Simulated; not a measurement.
**AlGaH (doublet): from Hartree-Fock to the top rungs at distance Al1–H3 = 2.257 Å, 6-31G**

Aim: climb from Hartree-Fock through coupled cluster and multireference methods for AlGaH (doublet) at one geometry and basis, and see what each rung misses.

Program: an electronic-structure code, Gaussian basis. Level of theory: 6-31G, core rule «outside noble gas», up to 19 orbitals frozen. These are calculated values, not measurements.

Plan: UHF; CCSD(T) on ROHF; CCSD(T) on UHF; BCCD(T) on ROHF; CISD; CCSDT(Q) on ROHF; CCSDT(Q) on UHF; CASSCF and MRCISD+Q, 3 electrons in 3 orbitals; CASSCF and NEVPT2, 3 electrons in 3 orbitals; CASSCF and MRCISD+Q, 7 electrons in 9 orbitals; CASSCF and NEVPT2, 7 electrons in 9 orbitals; Full CI; Full CI in the symmetry of the determinant.

21 further runs of the same task are left out: 2 for a known fault of the program, 15 that didn't finish, 4 set aside as unsound or not needed.

### Step 1. The system

The geometry derives from a PBE0/def2-TZVP stationary point (not a proven minimum). One bond is set to the value named and the two fragments are kept rigid. No spin-orbit coupling is included. The filled d shell of Ga may be among the frozen orbitals whatever the setting's name suggests; the logs give the count.

3 atoms, charge 0, spin multiplicity 2.

Atoms are counted from 1 here; the program's logs count them from 0.

Bond lengths: Al1–Ga2 2.671 Å.

### Step 2. UHF

in.yaml

```yaml
crystal:
  periodic: [false, false, false]
  atoms:
    - {symbol: Al, position_ang: [0.000000, 0.000000, 0.137833]}
    - {symbol: Ga, position_ang: [0.000000, 0.000000, -2.532667]}
    - {symbol: H, position_ang: [0.000000, 0.000000, 2.394833]}
basis:
  gaussian: {orbitals: 6-31G}
magnetization: {spin_polarized: true, initial_magnetization: 1}
hamiltonian: {xc: hf}
output: {orbitals: {seedname: orbitals}}
```

On the command line:

```bash
$ dft run in.yaml --threads 1 --pin off --events-out ev --progress --plain --max-ram 2393MiB
```

After this run come: CCSD(T) on ROHF; CCSD(T) on UHF; BCCD(T) on ROHF; CISD; CCSDT(Q) on ROHF; CCSDT(Q) on UHF; CASSCF and MRCISD+Q, 3 electrons in 3 orbitals; CASSCF and NEVPT2, 3 electrons in 3 orbitals; CASSCF and MRCISD+Q, 7 electrons in 9 orbitals; CASSCF and NEVPT2, 7 electrons in 9 orbitals; Full CI; Full CI in the symmetry of the determinant.

Before running them: what should the planned runs give, taken together? Wanted: FCI below the RHF energy; RMP2 from FCI; UMP2 from FCI; RCCSD from FCI; RCCSD(T) from FCI; UCCSD(T) from FCI; RCCSDT(Q) from FCI; UCCSDT(Q) from FCI; NEVPT2 pair from FCI.

As calculated:

| quantity | value |
| --- | --- |
| FCI below the RHF energy | -2.7143 eV |
| RMP2 from FCI | +997.4 meV |
| UMP2 from FCI | +1108.9 meV |
| RCCSD from FCI | +119.7 meV |
| RCCSD(T) from FCI | +40.4 meV |
| UCCSD(T) from FCI | +47.8 meV |
| RCCSDT(Q) from FCI | +1.6 meV |
| UCCSDT(Q) from FCI | +2.2 meV |
| NEVPT2 pair from FCI | +730.9 meV |
| NEVPT2 valence from FCI | +151.6 meV |
| MRCISD+Q valence from FCI | +2.7 meV |
| levels within 1 kcal/mol (43 meV) | RCCSD(T), BCCD(T), RCCSDT, UCCSDT, RCCSDT(Q), UCCSDT(Q), MRCISD valence, MRCISD+Q valence |
| T1 diagnostic | 0.028 |
| effectively unpaired electrons | 1.22 |

In words: RCCSD(T) lands +40.4 meV from the yardstick (1.5 % of the correlation energy). The occupations show some static correlation. Of the multireference levels listed MRCISD+Q valence comes nearest in total energy (+2.7 meV), which doesn't show that its space is the better one. These misses are within one basis, not against nature; the frozen cores of restricted and unrestricted runs differ, which can shift their rows.

Cost: 13 timed runs behind this (inputs of 3 atoms) needed 0.96 s to 2 min of wall time each (median 4.8 s), on one thread of Arm Neoverse V2. For example: BCCD(T)/6-31G, 4.2 s; CCSD(T)/6-31G (2 runs), 5 to 13 s each; CCSDT(Q)/6-31G (2 runs), 7.5 to 21 s each. The times give a sense of scale, and aren't a controlled comparison. The hosts were shared, so the times are rough. The program was a development build.
